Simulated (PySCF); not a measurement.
# Lu2H6: forces at shaken geometries

How stiff is Lu2H6? Its atoms are displaced at random by several amounts. The species was built from a template and needn't be a known compound.

Program: PySCF 2.14.0. Level of theory: r2SCAN, Lu lcecp-1-SVP with ECP60, H def2-SVP; scalar-relativistic core potentials, no spin–orbit coupling. These are calculated values, not measurements.

2 further runs of the same task are left out: 2 for a known fault of the program.

## 1. The system as given

8 atoms, charge 0, spin multiplicity 1.

Bond lengths: Lu1–Lu2 3.434 Å, Lu1–H3 2.118 Å, Lu1–H4 2.118 Å, Lu1–H5 1.952 Å, Lu1–H6 1.952 Å, Lu2–H3 2.118 Å, Lu2–H4 2.118 Å, Lu2–H7 1.952 Å, Lu2–H8 1.952 Å. Angles: Lu2–Lu1–H3 35.9°, Lu2–Lu1–H4 35.9°, Lu2–Lu1–H5 122.7°, Lu2–Lu1–H6 122.7°, H3–Lu1–H4 71.7°, H3–Lu1–H5 116.0°, H3–Lu1–H6 116.0°, H4–Lu1–H5 116.0°, H4–Lu1–H6 116.0°, H5–Lu1–H6 114.5°, Lu1–Lu2–H3 35.9°, Lu1–Lu2–H4 35.9°, Lu1–Lu2–H7 122.7°, Lu1–Lu2–H8 122.7°, H3–Lu2–H4 71.7°, H3–Lu2–H7 116.0°, H3–Lu2–H8 116.0°, H4–Lu2–H7 116.0° and more.

As a file:

```
Lu    0.0000    0.0000    1.7168
Lu    0.0000    0.0000   -1.7168
H     1.2410    0.0000    0.0000
H    -1.2410    0.0000    0.0000
H     0.0000    1.6417    2.7725
H     0.0000   -1.6417    2.7725
H     0.0000    1.6417   -2.7725
H     0.0000   -1.6417   -2.7725
```

Formal oxidation states: Lu +3. Each metal's 14 4f electrons lie in its core potential, so multiplicities, spins and levels count the valence alone. An earlier session relaxed this geometry at r2SCAN, Lu lcecp-1-SVP with ECP60, H def2-SVP (singlet, point group D2h).

Its energy there is -83.524017 Eh.

## 2. Atoms moved at random, σ = 0.15 Å

The input, run.py (the lines that set the calculation):

```python
mol = gto.M(atom='''
Lu    -0.07644     0.07184     1.69685
Lu     0.08332     0.14173    -1.60130
H      1.03384     0.04842     0.15637
H     -1.10617    -0.24755    -0.23165
H      0.10623     1.96652     2.75410
H     -0.16572    -1.69499     2.61265
H      0.02307     1.53920    -2.75126
H      0.10185    -1.82516    -2.63578''',
    basis={'Lu': 'lcecp-1-SVP', 'H': 'def2-SVP'},
    ecp={'Lu': 'lcecp-1-SVP'},
    charge=0, spin=0)
mf = dft.RKS(mol, xc='R2SCAN')
mf.grids.atom_grid = (50, 194)  # f atoms: unpruned, at least (60, 302)
mf = mf.density_fit()  # fitting sets: Lu AutoAux, H def2-universal-JKFIT
mf.conv_tol = 1e-08; mf.max_cycle = 55
mf.kernel(dm0)  # dm0: the density of the relaxed state
```

Launch:

```sh
$ OMP_NUM_THREADS=2 python run.py
```

Output:

```text
init E= -83.4793224501564
  HOMO = -0.245931923727179  LUMO = -0.131075062240246  gap/eV = 3.12541
cycle= 1 E= -83.4805306419829  delta_E= -0.00121  |g|= 0.0745  |ddm|=  0.5
  HOMO = -0.201183874835553  LUMO = -0.111536273241133  gap/eV = 2.43944
cycle= 2 E= -83.481020873847  delta_E= -0.00049  |g|= 0.0673  |ddm|= 0.265
  HOMO = -0.213906106531691  LUMO = -0.10877916387026  gap/eV = 2.86065
cycle= 3 E= -83.4828673606216  delta_E= -0.00185  |g|= 0.00919  |ddm|= 0.126
  HOMO = -0.214004484856293  LUMO = -0.110720707370793  gap/eV = 2.81049
cycle= 4 E= -83.4829063560392  delta_E= -3.9e-05  |g|= 0.00218  |ddm|= 0.0235
  HOMO = -0.214201714667603  LUMO = -0.110673869636521  gap/eV = 2.81714
cycle= 5 E= -83.4829083634361  delta_E= -2.01e-06  |g|= 0.000528  |ddm|= 0.00529
  HOMO = -0.214210934399944  LUMO = -0.11069014913891  gap/eV = 2.81694
cycle= 6 E= -83.4829084678726  delta_E= -1.04e-07  |g|= 0.000214  |ddm|= 0.00148
  HOMO = -0.214210195336299  LUMO = -0.110683944106726  gap/eV = 2.81709
cycle= 7 E= -83.4829084862565  delta_E= -1.84e-08  |g|= 4.89e-05  |ddm|= 0.000524
  HOMO = -0.214209394494784  LUMO = -0.110683245488785  gap/eV = 2.81709
cycle= 8 E= -83.4829084873267  delta_E= -1.07e-09  |g|= 1.25e-05  |ddm|= 0.000125
  HOMO = -0.214212427331001  LUMO = -0.110682802230094  gap/eV = 2.81718
Extra cycle  E= -83.4829084873118  delta_E= 1.49e-11  |g|= 1.32e-05  |ddm|= 5.23e-05
converged SCF energy = -83.4829084873118
```

Wall time 6.5 s (2 threads of Arm Neoverse V2, shared host).

Read off: E = -83.482908 Eh (+1.119 eV from the relaxed state), HOMO -5.83 eV, LUMO -3.01 eV, Mulliken charge on Lu1 +0.76 e, largest force component 2.955 eV/Å. 

```csv
atom,Fx,Fy,Fz (eV/Å)
Lu1,-0.896,0.336,1.468
Lu2,1.028,-2.955,-2.063
H3,1.212,0.255,-0.378
H4,-1.206,0.267,1.795
H5,-0.151,-1.095,-0.589
H6,0.085,0.409,-0.023
H7,-0.133,1.444,-0.822
H8,0.062,1.339,0.613
```

## 3. Atoms moved at random, σ = 0.15 Å

The input, run.py (the lines that set the calculation):

```python
mol = gto.M(atom='''
Lu     0.11177     0.19175     1.67968
Lu    -0.04578     0.02355    -1.68612
H      1.06460    -0.14395    -0.15684
H     -1.27866     0.02837     0.09827
H     -0.26336     1.58006     2.97889
H      0.16463    -1.78443     2.87946
H      0.22230     1.86526    -2.76785
H      0.02449    -1.76060    -3.02549''',
    basis={'Lu': 'lcecp-1-SVP', 'H': 'def2-SVP'},
    ecp={'Lu': 'lcecp-1-SVP'},
    charge=0, spin=0)
mf = dft.RKS(mol, xc='R2SCAN')
mf.grids.atom_grid = (50, 194)  # f atoms: unpruned, at least (60, 302)
mf = mf.density_fit()  # fitting sets: Lu AutoAux, H def2-universal-JKFIT
mf.conv_tol = 1e-08; mf.max_cycle = 55
mf.kernel(dm0)  # dm0: the density of the relaxed state
```

Launch:

```sh
$ OMP_NUM_THREADS=2 python run.py
```

Output:

```text
init E= -83.4068795623023
  HOMO = -0.270626241568497  LUMO = -0.157037217810792  gap/eV = 3.09091
cycle= 1 E= -83.4807531589792  delta_E= -0.0739  |g|= 0.0707  |ddm|= 0.516
  HOMO = -0.21212957176777  LUMO = -0.120404167705782  gap/eV = 2.49598
cycle= 2 E= -83.4807781562224  delta_E= -2.5e-05  |g|= 0.0702  |ddm|= 0.272
  HOMO = -0.218615814685988  LUMO = -0.115223425156012  gap/eV = 2.81345
cycle= 3 E= -83.4828210205054  delta_E= -0.00204  |g|= 0.0155  |ddm|= 0.153
  HOMO = -0.220566925899825  LUMO = -0.118308859125496  gap/eV = 2.78258
cycle= 4 E= -83.4829499933823  delta_E= -0.000129  |g|= 0.00264  |ddm|= 0.0385
  HOMO = -0.220829217033086  LUMO = -0.118427700606268  gap/eV = 2.78649
cycle= 5 E= -83.4829525865871  delta_E= -2.59e-06  |g|= 0.0006  |ddm|= 0.00627
  HOMO = -0.220767551312051  LUMO = -0.118426359848588  gap/eV = 2.78485
cycle= 6 E= -83.48295272868  delta_E= -1.42e-07  |g|= 0.000254  |ddm|= 0.00191
  HOMO = -0.220784666148851  LUMO = -0.118433635610306  gap/eV = 2.78511
cycle= 7 E= -83.4829527568531  delta_E= -2.82e-08  |g|= 7.05e-05  |ddm|= 0.000672
  HOMO = -0.220789069965256  LUMO = -0.118428807185006  gap/eV = 2.78536
cycle= 8 E= -83.482952759528  delta_E= -2.67e-09  |g|= 8.34e-06  |ddm|= 0.000175
  HOMO = -0.220788107043757  LUMO = -0.118429508402942  gap/eV = 2.78532
Extra cycle  E= -83.482952759532  delta_E= -3.92e-12  |g|= 7.56e-06  |ddm|= 3.15e-05
converged SCF energy = -83.482952759532
```

Wall time 6.6 s (2 threads of Arm Neoverse V2, shared host).

Result: E = -83.482953 Eh (+1.117 eV from the relaxed state), HOMO -6.01 eV, LUMO -3.22 eV, Mulliken charge on Lu1 +0.82 e, largest force component 2.827 eV/Å. 

```csv
atom,Fx,Fy,Fz (eV/Å)
Lu1,-0.346,-2.210,1.462
Lu2,-0.730,-0.291,-2.827
H3,0.998,0.259,0.899
H4,0.208,0.186,-0.138
H5,0.103,0.318,-0.172
H6,0.002,1.533,-0.991
H7,-0.159,-1.002,0.766
H8,-0.077,1.208,1.002
```

## 4. Atoms moved at random, σ = 0.1 Å

The input, run.py (the lines that set the calculation):

```python
mol = gto.M(atom='''
Lu     0.06646     0.03787     1.56877
Lu     0.12221    -0.03950    -1.52446
H      1.26952    -0.05379     0.10894
H     -1.28688    -0.02354    -0.11102
H      0.19138     1.61246     2.93071
H     -0.14250    -1.71633     2.72308
H     -0.19119     1.84294    -2.71782
H     -0.02901    -1.66010    -2.97821''',
    basis={'Lu': 'lcecp-1-SVP', 'H': 'def2-SVP'},
    ecp={'Lu': 'lcecp-1-SVP'},
    charge=0, spin=0)
mf = dft.RKS(mol, xc='R2SCAN')
mf.grids.atom_grid = (50, 194)  # f atoms: unpruned, at least (60, 302)
mf = mf.density_fit()  # fitting sets: Lu AutoAux, H def2-universal-JKFIT
mf.conv_tol = 1e-08; mf.max_cycle = 55
mf.kernel(dm0)  # dm0: the density of the relaxed state
```

Launch:

```sh
$ OMP_NUM_THREADS=2 python run.py
```

Output:

```text
init E= -83.460126269781
  HOMO = -0.260662645298261  LUMO = -0.152881312861518  gap/eV = 2.93288
cycle= 1 E= -83.4768110617596  delta_E= -0.0167  |g|= 0.0814  |ddm|= 0.519
  HOMO = -0.209007468824106  LUMO = -0.131263570675059  gap/eV = 2.11552
cycle= 2 E= -83.4762142900135  delta_E= 0.000597  |g|= 0.0912  |ddm|= 0.327
  HOMO = -0.219411881346647  LUMO = -0.123741853374706  gap/eV = 2.60331
cycle= 3 E= -83.4795814426935  delta_E= -0.00337  |g|= 0.0185  |ddm|= 0.184
  HOMO = -0.221716872773577  LUMO = -0.126816141519575  gap/eV = 2.58238
cycle= 4 E= -83.4797457949521  delta_E= -0.000164  |g|= 0.0022  |ddm|= 0.0434
  HOMO = -0.221966722994773  LUMO = -0.127006563927219  gap/eV = 2.58400
cycle= 5 E= -83.4797475657407  delta_E= -1.77e-06  |g|= 0.000709  |ddm|= 0.00578
  HOMO = -0.221972684115876  LUMO = -0.127032939739624  gap/eV = 2.58344
cycle= 6 E= -83.4797477841867  delta_E= -2.18e-07  |g|= 0.000283  |ddm|= 0.00211
  HOMO = -0.221962695833849  LUMO = -0.127027292907426  gap/eV = 2.58332
cycle= 7 E= -83.4797478173531  delta_E= -3.32e-08  |g|= 6.52e-05  |ddm|= 0.000695
  HOMO = -0.221965766608129  LUMO = -0.127022839904961  gap/eV = 2.58353
cycle= 8 E= -83.4797478196011  delta_E= -2.25e-09  |g|= 1.45e-05  |ddm|= 0.000171
  HOMO = -0.221967772439304  LUMO = -0.127023753742328  gap/eV = 2.58356
Extra cycle  E= -83.4797478195608  delta_E= 4.03e-11  |g|= 1.72e-05  |ddm|= 6.6e-05
converged SCF energy = -83.4797478195608
```

It took 6.5 s on 2 threads of Arm Neoverse V2, shared host.

Result: E = -83.479748 Eh (+1.205 eV from the relaxed state), HOMO -6.04 eV, LUMO -3.46 eV, Mulliken charge on Lu1 +0.77 e, largest force component 4.365 eV/Å. 

```csv
atom,Fx,Fy,Fz (eV/Å)
Lu1,-1.318,-0.267,3.806
Lu2,-0.569,0.372,-4.365
H3,1.098,-0.056,-0.645
H4,0.107,0.042,0.631
H5,-0.030,-0.609,-0.818
H6,0.181,0.880,-0.761
H7,0.344,-1.278,1.032
H8,0.187,0.917,1.122
```

## 5. The displacements side by side

| σ (Å) | energy rise (eV) | harmonic estimate −½ F·u (eV) | largest force component (eV/Å) |
| --- | --- | --- | --- |
| 0.15 | 1.119 | 1.084 | 2.96 |
| 0.15 | 1.117 | 1.004 | 2.83 |
| 0.1 | 1.205 | 1.194 | 4.37 |

Every displacement raises the energy. For a harmonic well the rise equals −½ F·u; the two differ by at most 10 % here (a move with σ = 0.15 Å), from anharmonicity, the grid and the small forces left at the relaxed point. The bases are small and lack diffuse functions. Spin–orbit coupling is left out.
